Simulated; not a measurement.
# SnGe2Te3: what a guessed cell relaxes into

Aim: relax a trial structure of SnGe2Te3 and see where it ends.

Program: an electronic-structure code. Level of theory: DFT PBE, scalar-relativistic, plane waves, PAW. These are calculated values, not measurements.

## (1) The system as given

The structure is trigonal, space group P-3m1 (No. 164). Conventional cell: a = 4.314 Å, b = 4.314 Å, c = 10.568 Å, α = 90.00°, β = 90.00°, γ = 120.00°. Sn (site symmetry -3m) has 6 Te at 3.05 Å as nearest neighbours. Around Ge (site symmetry 3m) lie 6 Te at 3.05 Å. Around Te (site symmetry 3m) lie 3 Ge at 3.05 Å and 3 Sn at 3.05 Å. Around Te (site symmetry -3m) lie 6 Ge at 3.05 Å.

As a file:

```cif
data_structure
_symmetry_space_group_name_H-M 'P 1'
_symmetry_Int_Tables_number 1
_cell_length_a 4.3142
_cell_length_b 4.3142
_cell_length_c 10.5677
_cell_angle_alpha 90.000
_cell_angle_beta 90.000
_cell_angle_gamma 120.000
_cell_volume 170.34
loop_
_atom_site_label
_atom_site_type_symbol
_atom_site_fract_x
_atom_site_fract_y
_atom_site_fract_z
_atom_site_occupancy
Sn1 Sn 0.00000 0.00000 0.50000 1
Ge1 Ge 0.66667 0.33333 0.83333 1
Ge2 Ge 0.33333 0.66667 0.16667 1
Te1 Te 0.33333 0.66667 0.66667 1
Te2 Te 0.66667 0.33333 0.33333 1
Te3 Te 0.00000 0.00000 0.00000 1
```

The start is an ordering of an alloy on its end members' structure types: elements ordered on the sites of the GeTe type, Ge/Sn on Ge (P-3m1, No. 164).

## (2) A first look at the guess

input.yaml reads:

```yaml
crystal:
  lattice:
    - [4.3142472, 0.0, 0.0]
    - [-2.1571236, 3.73624768, 0.0]
    - [0.0, 0.0, 10.56770427]
  atoms:
    - { symbol: Sn, position: [0.0, 0.0, 0.5] }
    - { symbol: Ge, position: [0.66666667, 0.33333333, 0.83333333] }
    - { symbol: Ge, position: [0.33333333, 0.66666667, 0.16666667] }
    - { symbol: Te, position: [0.33333333, 0.66666667, 0.66666667] }
    - { symbol: Te, position: [0.66666667, 0.33333333, 0.33333333] }
    - { symbol: Te, position: [0.0, 0.0, 0.0] }
basis:
  ecutwfc: 420
kpoints:
  mp_grid: { grid: [6, 6, 2] }
hamiltonian:
  xc: pbe
scf:
  occupations: { method: gaussian, width: 0.1 }
  lower_state_search: "off"
output:
  forces: true
  stress: true
  eigenvalues: true
```

Run with:

```sh
$ dft run input.yaml --threads 1 --pin off --max-ram 2560MiB --backend cpu --events-out ev --progress --plain --runs-dir out
```

What it wrote, shortened:

```text
[...]
SCF converged after 7 iterations
Free energy (F): -35554.683508 eV
[...]
E sigma→0 (E₀):  -35554.682554 eV
Entropy (-TS):   -0.001908 eV (-0.318 meV/atom)
Fermi energy:    9.628536 eV
[...]
--- Forces (eV/Å), atoms counted from 1 ---
  atom   1  Sn    -0.00000000    -0.00000000     0.00000000
  atom   2  Ge     0.00000000     0.00000000     0.08698105
  atom   3  Ge    -0.00000000     0.00000000    -0.08698105
  atom   4  Te     0.00000000     0.00000000     0.79782779
  atom   5  Te    -0.00000000    -0.00000000    -0.79782779
  atom   6  Te     0.00000000     0.00000000     0.00000000
[...]
--- Stress (GPa, compression-positive) ---
        1.592924       0.000000      -0.000000
        0.000000       1.592924       0.000000
       -0.000000       0.000000       1.718209
  P = ⅓ Tr σ = 1.6347 GPa (16.347 kbar)
--- Band table (eV; the first three rows and the last of 14) ---
[...]
```

Run time: 22 s. Hardware: 1 thread of AMD EPYC (Zen 3), shared host; peak memory 0.49 GiB.

The probe gives pressure 1.6 GPa, largest force 0.80 eV/Å, gap on this mesh 0.21 eV. A cheap, loose relaxation comes first.

## (3) A loose first relaxation

input.yaml, as its differences from that of step 2:

```diff
@@ -25 +25,6 @@
   eigenvalues: true
+relax:
+  adjacent_minimum: "off"
+  f_tol: 0.04
+  max_steps: 70
+  cell: { stress_tol: 0.4 }
```

Run with:

```sh
$ dft run input.yaml --threads 1 --pin off --max-ram 2560MiB --backend cpu --events-out ev --progress --plain --runs-dir out
```

What it wrote:

```text
Warning: RAYON_NUM_THREADS=1 ignored (pool sized by the plan → 1); use --threads N
Engine: dft, x86_64-unknown-linux-gnu
Pseudopotentials: kind: paw
Pseudopotential: Sn, paw, valence charge 14, recommended cutoff 420 eV (normal), Sn.paw
Pseudopotential: Ge, paw, valence charge 14, recommended cutoff 420 eV (normal), Ge.paw
Pseudopotential: Te, paw, valence charge 16, recommended cutoff 420 eV (normal), Te.paw
Functional definition: PBE
  parameter kappa = 0.804
  parameter beta = 0.06672455060314922
  exchange = pbe_x(kappa = kappa, mu = beta*pi^2/3)
  correlation = pbe_c(beta = beta)
Crystal: 6 atoms, lattice volume = 170.342 Å³
Basis set: ecut = 420 eV, 3245 PW (Γ), exchange–correlation on 60×60×144 points (8 copies of the dense FFT grid, shifted against one another)
Bands: 54, of which v1, the nominal top of the filled ones, is band 45 counted from 1 (44 counted from 0)
Symmetry: 12 space group operations
Space group: P-3m1 (ITA 164), of the structure as read, at distance tolerance 5.5e-5 Å
k-points: 14 of 72
Non-local potential: Sn, projectors of the file, l = 0: 2, l = 1: 2, l = 2: 2, l = 3: 2
Non-local potential: Ge, projectors of the file, l = 0: 2, l = 1: 2, l = 2: 3, l = 3: 1
Non-local potential: Te, projectors of the file, l = 0: 2, l = 1: 2, l = 2: 2, l = 3: 2
PAW form: soft (Blöchl's): semilocal exchange-correlation on the pseudo side does not see the compensation charge
PAW one-centre angular grid: Sn, 590 points (default); XC on 64 Gauss nodes
PAW one-centre angular grid: Ge, 590 points (default); XC on 64 Gauss nodes
PAW one-centre angular grid: Te, 590 points (default); XC on 64 Gauss nodes
Initial density: superposition of atomic densities (neutral atoms: chi_scale 0, normalization atom), corrected by the library's trained network
Initial wavefunctions: pseudopotential atomic-orbital guess
Functional: x = pbe(κ = 0.804, μ = 0.2195149727645171), c = pbe(β = 0.06672455060314922)
SCF iter   1: F=—  HF=-35554.687342 eV  |F-HF|=—  |Δ(HF+E_count)|=         —  Δρ=1.57e-3  dr2=7.26e-3  ethr=1.77e-3  ⟨swp⟩=7.1  Hψ=2910  notcnv=0
preconditioner: auto → Resta (q_TF=auto, 2.453 Å⁻¹)  ε∞=4.6  [insulator: Δε(μ)=0.225 eV  Ē_g=8.219 eV  σ=0.100 eV  W_gap=0.85  n_scr=50 (ndim 8)  ℏωp=15.6 eV  f_vac=0.008  D(μ)=0.34/eV (n_scr^D=2)  ε∞_Penn≈4.6]
SCF iter   2: F=—  HF=-35554.683470 eV  |F-HF|=—  |Δ(HF+E_count)|=   3.87e-3  Δρ=7.92e-4  dr2=1.19e-3  ethr=8.06e-6  ⟨swp⟩=2.9  Hψ=1572  notcnv=0
SCF iter   3: F=—  HF=-35554.683518 eV  |F-HF|=—  |Δ(HF+E_count)|=   4.81e-5  Δρ=2.40e-4  dr2=9.91e-5  ethr=1.33e-6  ⟨swp⟩=2.0  Hψ=881  notcnv=0
SCF iter   4: F=—  HF=-35554.683504 eV  |F-HF|=—  |Δ(HF+E_count)|=   1.33e-5  Δρ=8.28e-5  dr2=8.33e-6  ethr=1.10e-7  ⟨swp⟩=2.0  Hψ=915  notcnv=0
SCF iter   5: F=—  HF=-35554.683508 eV  |F-HF|=—  |Δ(HF+E_count)|=   4.10e-6  Δρ=2.14e-5  dr2=1.09e-6  ethr=9.25e-9  ⟨swp⟩=2.0  Hψ=1354  notcnv=0
SCF iter   6: F=—  HF=-35554.683508 eV  |F-HF|=—  |Δ(HF+E_count)|=   3.38e-7  Δρ=1.00e-5  dr2=1.91e-7  ethr=1.21e-9  ⟨swp⟩=2.0  Hψ=1141  notcnv=0
SCF iter   7: F=-35554.683508 eV  HF=-35554.683508 eV  |F-HF|=1.87e-8  |Δ(HF+E_count)|=   3.48e-8  Δρ=2.71e-6  dr2=3.99e-8  ethr=1.11e-10  ⟨swp⟩=9.4  Hψ=3145  notcnv=0
SCF 1 converged in 7 iterations: F = -35554.683508 eV  dr2 = 3.99e-8
relax step   1: F+E_penalty+E_count = -35554.68350799 eV  Δ(F+E_penalty+E_count) = +0.000e0 eV  max|allowed force component| = 7.978e-1 eV/Å  Δτ_max = 0.0000 Å  P = +1.635 GPa  Ω = 170.342 Å³  (7 SCF iters, dr2 threshold 1.00e-7 eV, accepted)
Crystal: 6 atoms, lattice volume = 176.406 Å³
Basis set: ecut = 420 eV, 3437 PW (Γ), exchange–correlation on 60×60×144 points (8 copies of the dense FFT grid, shifted against one another)
Initial density: handed on by an earlier stage of this run
Initial wavefunctions: those handed on with the density
iter 1 solved again at ethr=6.83e-5 eV; its pass at ethr=3.10e-3 eV (dr2=6.15e-2 eV) is discarded
SCF iter   1: F=—  HF=-35554.845727 eV  |F-HF|=—  |Δ(HF+E_count)|=         —  Δρ=3.65e-3  dr2=5.89e-2  ethr=6.83e-5  ⟨swp⟩=2.0  Hψ=3623  notcnv=0
preconditioner: auto → Resta (q_TF=auto, 2.439 Å⁻¹)  ε∞=4.6  [insulator: Δε(μ)=0.312 eV  Ē_g=8.043 eV  σ=0.100 eV  W_gap=0.97  n_scr=50 (ndim 8)  ℏωp=15.3 eV  f_vac=0.011  D(μ)=0.05/eV (n_scr^D=0)  ε∞_Penn≈4.6]
SCF iter   2: F=—  HF=-35554.839190 eV  |F-HF|=—  |Δ(HF+E_count)|=   6.54e-3  Δρ=1.93e-3  dr2=8.63e-3  ethr=6.54e-5  ⟨swp⟩=1.6  Hψ=783  notcnv=0
SCF iter   3: F=—  HF=-35554.838821 eV  |F-HF|=—  |Δ(HF+E_count)|=   3.70e-4  Δρ=9.36e-4  dr2=2.09e-3  ethr=9.59e-6  ⟨swp⟩=2.0  Hψ=879  notcnv=0
SCF iter   4: F=—  HF=-35554.839004 eV  |F-HF|=—  |Δ(HF+E_count)|=   1.83e-4  Δρ=2.04e-4  dr2=1.09e-4  ethr=2.32e-6  ⟨swp⟩=1.9  Hψ=841  notcnv=0
SCF iter   5: F=—  HF=-35554.839001 eV  |F-HF|=—  |Δ(HF+E_count)|=   2.84e-6  Δρ=5.81e-5  dr2=8.30e-6  ethr=1.22e-7  ⟨swp⟩=3.0  Hψ=1221  notcnv=0
SCF iter   6: F=—  HF=-35554.839005 eV  |F-HF|=—  |Δ(HF+E_count)|=   4.37e-6  Δρ=2.34e-5  dr2=1.08e-6  ethr=9.22e-9  ⟨swp⟩=2.0  Hψ=1176  notcnv=0
SCF iter   7: F=-35554.839006 eV  HF=-35554.839006 eV  |F-HF|=2.76e-8  |Δ(HF+E_count)|=   5.48e-7  Δρ=9.66e-6  dr2=1.97e-7  ethr=6.67e-10  ⟨swp⟩=7.2  Hψ=3271  notcnv=0
SCF 2 converged in 7 iterations: F = -35554.839006 eV  dr2 = 1.97e-7
relax step   2: F+E_penalty+E_count = -35554.83900573 eV  Δ(F+E_penalty+E_count) = -1.555e-1 eV  max|allowed force component| = 1.184e-1 eV/Å  Δτ_max = 0.1981 Å  P = -0.422 GPa  Ω = 176.406 Å³  energy of the carried Pulay correction = -1.053e-3 eV  (7 SCF iters, dr2 threshold 6.00e-7 eV, accepted)
Crystal: 6 atoms, lattice volume = 174.733 Å³
Basis set: ecut = 420 eV, 3413 PW (Γ), exchange–correlation on 60×60×144 points (8 copies of the dense FFT grid, shifted against one another)
iter 1 solved again at ethr=4.30e-6 eV; its pass at ethr=3.10e-3 eV (dr2=3.87e-3 eV) is discarded
SCF iter   1: F=—  HF=-35554.845405 eV  |F-HF|=—  |Δ(HF+E_count)|=         —  Δρ=5.12e-4  dr2=3.89e-3  ethr=4.30e-6  ⟨swp⟩=2.1  Hψ=3351  notcnv=0
preconditioner: auto → Resta (q_TF=auto, 2.443 Å⁻¹)  ε∞=4.6  [insulator: Δε(μ)=0.240 eV  Ē_g=8.078 eV  σ=0.100 eV  W_gap=0.90  n_scr=50 (ndim 8)  ℏωp=15.4 eV  f_vac=0.007  D(μ)=0.13/eV (n_scr^D=0)  ε∞_Penn≈4.6]
SCF iter   2: F=—  HF=-35554.844969 eV  |F-HF|=—  |Δ(HF+E_count)|=   4.36e-4  Δρ=2.35e-4  dr2=2.21e-4  ethr=4.30e-6  ⟨swp⟩=1.9  Hψ=814  notcnv=0
SCF iter   3: F=—  HF=-35554.844889 eV  |F-HF|=—  |Δ(HF+E_count)|=   8.05e-5  Δρ=1.39e-4  dr2=4.88e-5  ethr=2.46e-7  ⟨swp⟩=2.0  Hψ=970  notcnv=0
SCF iter   4: F=—  HF=-35554.844890 eV  |F-HF|=—  |Δ(HF+E_count)|=   1.21e-6  Δρ=5.49e-5  dr2=8.02e-6  ethr=5.42e-8  ⟨swp⟩=2.3  Hψ=1007  notcnv=0
SCF iter   5: F=-35554.844891 eV  HF=-35554.844891 eV  |F-HF|=5.60e-10  |Δ(HF+E_count)|=   4.39e-7  Δρ=1.57e-5  dr2=5.33e-7  ethr=6.67e-10  ⟨swp⟩=5.7  Hψ=3655  notcnv=0
SCF 3 converged in 5 iterations: F = -35554.844891 eV  dr2 = 5.33e-7
relax step   3: F+E_penalty+E_count = -35554.84489051 eV  Δ(F+E_penalty+E_count) = -5.885e-3 eV  max|allowed force component| = 3.193e-2 eV/Å  Δτ_max = 0.0180 Å  P = +0.000 GPa  Ω = 174.733 Å³  energy of the carried Pulay correction = -7.660e-4 eV  (5 SCF iters, dr2 threshold 6.00e-7 eV, accepted)
Initial wavefunctions: pseudopotential atomic-orbital guess (no wavefunctions were taken with the density)
iter 1 solved again at ethr=1.30e-7 eV; its pass at ethr=3.10e-3 eV (dr2=1.17e-4 eV) is discarded
SCF iter   1: F=—  HF=-35554.836970 eV  |F-HF|=—  |Δ(HF+E_count)|=         —  Δρ=5.91e-4  dr2=1.58e-5  ethr=1.30e-7  ⟨swp⟩=3.6  Hψ=4809  notcnv=0
preconditioner: auto → Resta (q_TF=auto, 2.443 Å⁻¹)  ε∞=4.6  [insulator: Δε(μ)=0.242 eV  Ē_g=8.081 eV  σ=0.100 eV  W_gap=0.90  n_scr=50 (ndim 8)  ℏωp=15.4 eV  f_vac=0.008  D(μ)=0.13/eV (n_scr^D=0)  ε∞_Penn≈4.6]
SCF iter   2: F=—  HF=-35554.843362 eV  |F-HF|=—  |Δ(HF+E_count)|=   6.39e-3  Δρ=2.98e-4  dr2=3.56e-6  ethr=1.75e-8  ⟨swp⟩=2.0  Hψ=969  notcnv=0
SCF iter   3: F=—  HF=-35554.845599 eV  |F-HF|=—  |Δ(HF+E_count)|=   2.24e-3  Δρ=2.89e-5  dr2=7.90e-8  ethr=3.96e-9  ⟨swp⟩=2.0  Hψ=963  notcnv=0
SCF iter   4: F=—  HF=-35554.845619 eV  |F-HF|=—  |Δ(HF+E_count)|=   2.04e-5  Δρ=2.68e-6  dr2=7.38e-9  ethr=8.78e-11  ⟨swp⟩=2.0  Hψ=1176  notcnv=0
SCF iter   5: F=-35554.845619 eV  HF=-35554.845619 eV  |F-HF|=9.97e-10  |Δ(HF+E_count)|=   8.84e-8  Δρ=8.13e-7  dr2=1.76e-9  ethr=4.27e-12  ⟨swp⟩=5.8  Hψ=2974  notcnv=0
SCF 4 converged in 5 iterations: F = -35554.845619 eV  dr2 = 1.76e-9
relax step   4: F+E_penalty+E_count = -35554.84561908 eV  Δ(F+E_penalty+E_count) = -7.286e-4 eV  max|allowed force component| = 3.189e-2 eV/Å  Δτ_max = 0.0000 Å  P = -0.002 GPa  Ω = 174.733 Å³  stress off target by 1.68e-2 GPa  SCF on the basis re-selected at this cell (its energy is not comparable with the rows above)  (5 SCF iters)
basis re-selected at this cell: Δ(F+E_penalty+E_count) = -7.286e-4 eV, ΔP = -0.003 GPa vs the last step (what re-selecting the basis moved, of the pressure what is left beyond the Pulay correction that the steps carried, after the strain that the cell walked since its last selection, with what the two solves' SCF thresholds leave and, on support functions, any second-order correction that the steps lacked; it is no measure of the basis error at this ecutwfc). This SCF's stress stands 1.68e-2 GPa from its target on what of the cell is left free (relax.cell.stress_tol is 4.00e-1 GPa) and its largest allowed force component is 3.19e-2 eV/Å (relax.f_tol is 4.00e-2 eV/Å): within both
SCF converged after 5 iterations
Free energy (F): -35554.845619 eV
Harris-Foulkes:  -35554.845619 eV  (|F-HF|=9.97e-10)
Internal energy: -35554.844971 eV  (E = F + TS)
E sigma→0 (E₀):  -35554.845295 eV
Entropy (-TS):   -0.000648 eV (-0.108 meV/atom)
Fermi energy:    9.214219 eV
--- Per-component energies (eV) ---
  E_band       = -1166.495442
  E_kinetic    = 943.015338
  E_local      = -9390.550018  (includes V_loc(G=0)·N_el)
  E_nonlocal   = -136.871892
  E_hartree    = 5024.631395
  E_xc         = -905.733506
  E_vxc        = -535.677580  (∫ρ·V_xc dr)
  E_paw        = -22148.940061  (= ΣΔE_a)
  E_vpaw       = -2095.674949  (= ΣTr[D̂ρ^β])
  E_aug_tail   = 0.000009  (compensation charges beyond the density's cutoff)
  E_ewald      = -8940.396237
  E_smearing   = -0.000648  (= −TS)
  E_closure    = 0.000000  (closes the sum)
  Σ components = -35554.845619   (vs F -35554.845619, Δ=0.00e0)
--- Forces (eV/Å), atoms counted from 1 ---
  atom   1  Sn    -0.00000000     0.00000000     0.00000000
  atom   2  Ge     0.00000000     0.00000000    -0.03188908
  atom   3  Ge     0.00000000    -0.00000000     0.03188908
  atom   4  Te    -0.00000000     0.00000000    -0.00836252
  atom   5  Te    -0.00000000    -0.00000000     0.00836252
  atom   6  Te     0.00000000     0.00000000     0.00000000
  max |Σ_I F_I| component: 1.45e-18 eV/Å
--- Stress (GPa, compression-positive) ---
       -0.011715      -0.000000       0.000000
        0.000000      -0.011715       0.000000
        0.000000       0.000000       0.016833
  P = ⅓ Tr σ = -0.0022 GPa (-0.022 kbar)
--- Band table (eV; the first three rows and the last of 14) ---
  k-point 0: bands = ["-27.7874", "-27.7874", "-27.7780", "-27.7780", "-27.7738", "-27.7640", "-27.7639", "-27.7638", "-27.7638", "-27.7637", "-27.7637", "-27.7566", "-27.7566", "-27.7565", "-27.7565", "-15.9478", "-15.9478", "-15.9467", "-15.9467", "-15.9435", "-15.9435", "-15.9431", "-15.9430", "-15.9423", "-15.9423", "-12.6840", "-12.6840", "-12.6726", "-12.6721", "-12.6721", "-3.7447", "-2.8669", "-2.6081", "1.1816", "1.5143", "4.1016", "7.2101", "7.2485", "7.2485", "7.5062", "7.5062", "7.5522", "7.5522", "8.2995", "8.8186", "9.9091", "9.9091", "10.2123", "10.3475", "10.3568", "10.3568", "12.5267", "12.5267", "12.5443"]
  k-point 1: bands = ["-27.7874", "-27.7874", "-27.7780", "-27.7780", "-27.7738", "-27.7640", "-27.7639", "-27.7639", "-27.7639", "-27.7637", "-27.7637", "-27.7566", "-27.7566", "-27.7565", "-27.7565", "-15.9478", "-15.9478", "-15.9467", "-15.9467", "-15.9435", "-15.9435", "-15.9431", "-15.9430", "-15.9423", "-15.9423", "-12.6840", "-12.6840", "-12.6726", "-12.6721", "-12.6721", "-3.6137", "-3.3061", "-2.1718", "0.3776", "2.9326", "3.2191", "7.2530", "7.2530", "7.4022", "7.4022", "7.5065", "7.6917", "7.6917", "8.1138", "9.1116", "9.4338", "9.4834", "9.4834", "11.4360", "11.4360", "11.4864", "11.6112", "11.6112", "11.7684"]
  k-point 2: bands = ["-27.7874", "-27.7871", "-27.7781", "-27.7780", "-27.7736", "-27.7640", "-27.7639", "-27.7639", "-27.7638", "-27.7637", "-27.7637", "-27.7565", "-27.7565", "-27.7562", "-27.7562", "-15.9484", "-15.9476", "-15.9472", "-15.9465", "-15.9436", "-15.9432", "-15.9430", "-15.9426", "-15.9422", "-15.9421", "-12.6854", "-12.6816", "-12.6737", "-12.6720", "-12.6710", "-3.5133", "-2.6777", "-2.4402", "1.1941", "1.5713", "3.2355", "5.7039", "6.5153", "6.5316", "7.1336", "7.1408", "7.2984", "7.7612", "8.0841", "8.5965", "9.7588", "9.9609", "10.8301", "11.1826", "11.6614", "11.8467", "12.0646", "12.1245", "12.9560"]
  k-point 13: bands = ["-27.7867", "-27.7867", "-27.7783", "-27.7783", "-27.7730", "-27.7642", "-27.7641", "-27.7641", "-27.7639", "-27.7631", "-27.7631", "-27.7558", "-27.7558", "-27.7558", "-27.7557", "-15.9492", "-15.9480", "-15.9480", "-15.9469", "-15.9429", "-15.9429", "-15.9429", "-15.9421", "-15.9414", "-15.9414", "-12.6839", "-12.6839", "-12.6728", "-12.6728", "-12.6660", "-1.9021", "-1.8628", "-1.8628", "0.5862", "0.5862", "1.7386", "4.8757", "4.8757", "4.9710", "5.0543", "5.2045", "5.2045", "8.3512", "8.3512", "8.4935", "9.7435", "9.7435", "9.8340", "13.2024", "13.2024", "13.6929", "13.6929", "13.7392", "13.7974"]
--- Relaxed structure (3 steps of the walk, 3 accepted, 1 SCFs on fresh bases) ---
  F+E_penalty+E_count = -35554.84561908 eV   max|allowed force component| = 3.189e-2 eV/Å   (the final SCF, on the basis selected at the relaxed cell)
  cell:  # Å, volume = 174.7325 Å³
    - [4.338842954287237, 4.746506543838652e-33, 1.099523893992663e-17]
    - [-2.1694214771436187, 3.757548221443872, -5.497619469963316e-18]
    - [2.6932724993736324e-17, 3.916301166913056e-33, 10.717544966312936]
  atoms:
    - { symbol: Sn, position: [0.0, -1.969346880215427e-34, 0.49999999999999994] }
    - { symbol: Ge, position: [0.6666666666666665, 0.33333333333333326, 0.8418795989572675] }
    - { symbol: Ge, position: [0.33333333333333326, 0.6666666666666665, 0.15812040104273234] }
    - { symbol: Te, position: [0.33333333333333326, 0.6666666666666665, 0.6837136767684341] }
    - { symbol: Te, position: [0.6666666666666665, 0.33333333333333326, 0.31628632323156564] }
    - { symbol: Te, position: [9.230443689007374e-35, 1.5562312137824724e-34, 4.924598848497508e-19] }
```

Wall time 89 s (1 thread of AMD EPYC (Zen 3), shared host); peak memory 0.51 GiB.

The steps of the relaxation:

| step | E - E(step 1) (eV/cell) | largest force component (eV/Å) | pressure (GPa) | volume (Å³) |
| --- | --- | --- | --- | --- |
| 1 | 0.0000 | 0.7978 | 1.63 | 170.34 |
| 2 | -0.1555 | 0.1184 | -0.42 | 176.41 |
| 3 | -0.1614 | 0.0319 | 0.00 | 174.73 |
| 4 | -0.1621 | 0.0319 | 0.00 | 174.73 |

Step 1 is the start. Step 4 repeats the geometry before it on a plane-wave basis chosen anew for that cell, so its energy need not be comparable with the rows above.

|  | before | after | change |
| --- | --- | --- | --- |
| a (Å) | 4.314 | 4.339 | +0.6 % |
| b (Å) | 4.314 | 4.339 | +0.6 % |
| c (Å) | 10.568 | 10.718 | +1.4 % |
| volume (Å³/atom) | 28.39 | 29.12 | +2.6 % |
| shortest distance (Å) | 3.051 | 3.024 | -0.9 % |
| space group (0.01 Å) | P-3m1 | P-3m1 | same |

The run keeps the 12 symmetry operations of the start, so it could not have lowered the symmetry.

(Part 1 of 2 ends here.)
